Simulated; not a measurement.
# Ru: the cost of one run

Method: DFT PBEsol, scalar-relativistic, plane waves, PAW.

**1. The starting structure**

It takes space group P6/mmm (No. 191, hexagonal). Conventional cell: a = 4.919 Å, b = 4.919 Å, c = 3.061 Å, α = 90.00°, β = 90.00°, γ = 120.00°. Hf (site symmetry -6m2) is surrounded by 11 Hf at 2.84 to 3.23 Å. Hf (site symmetry 6/mmm) is surrounded by 14 Hf at 3.06 to 3.23 Å.

Structure file:

```xyz
3
Lattice="4.9192 0.0000 0.0000 -2.4596 4.2602 0.0000 0.0000 0.0000 3.0611" Properties=species:S:1:pos:R:3 pbc="T T T"
Hf    2.4596    1.4201    1.5305
Hf    0.0000    2.8401    1.5305
Hf    0.0000    0.0000    0.0000
```

It goes back to an entry of the Materials Project.

It is the result of an earlier relaxation at this level (volume 21.38 Å³/atom; gap on the mesh: none (metal)).

(A quick probe on a coarse mesh, which set the mesh and smearing, is not shown.)

**3. Coarse relaxation (Ru, the other end member)**

File input.yaml:

```yaml
crystal:
  lattice:
    - [4.3397903648, 0.0, 0.0]
    - [-2.1698951824, 3.758368703, 0.0]
    - [0.0, 0.0, 2.7005104578]
  atoms:
    - { symbol: Ru, position: [0.6666666667, 0.3333333333, 0.5] }
    - { symbol: Ru, position: [0.3333333333, 0.6666666667, 0.5] }
    - { symbol: Ru, position: [0.0, 0.0, 0.0] }
basis:
  ecutwfc: 420
kpoints:
  mp_grid: { grid: [6, 6, 8] }
hamiltonian:
  xc: pbesol
scf:
  occupations: { method: gaussian, width: 0.1 }
output:
  forces: true
  stress: true
  eigenvalues: true
relax:
  adjacent_minimum: "off"
  f_tol: 0.05
  max_steps: 60
  cell: { stress_tol: 0.5 }
```

Run with:

```
dft run input.yaml --threads 1 --pin off --max-ram 2560MiB --backend cpu --events-out ev --progress --plain --runs-dir out
```

Q: Estimate wall time and peak memory on 1 thread of Intel Xeon 6975P-C (Granite Rapids), shared host.

About 6.9 s, with a peak of 0.37 GiB.
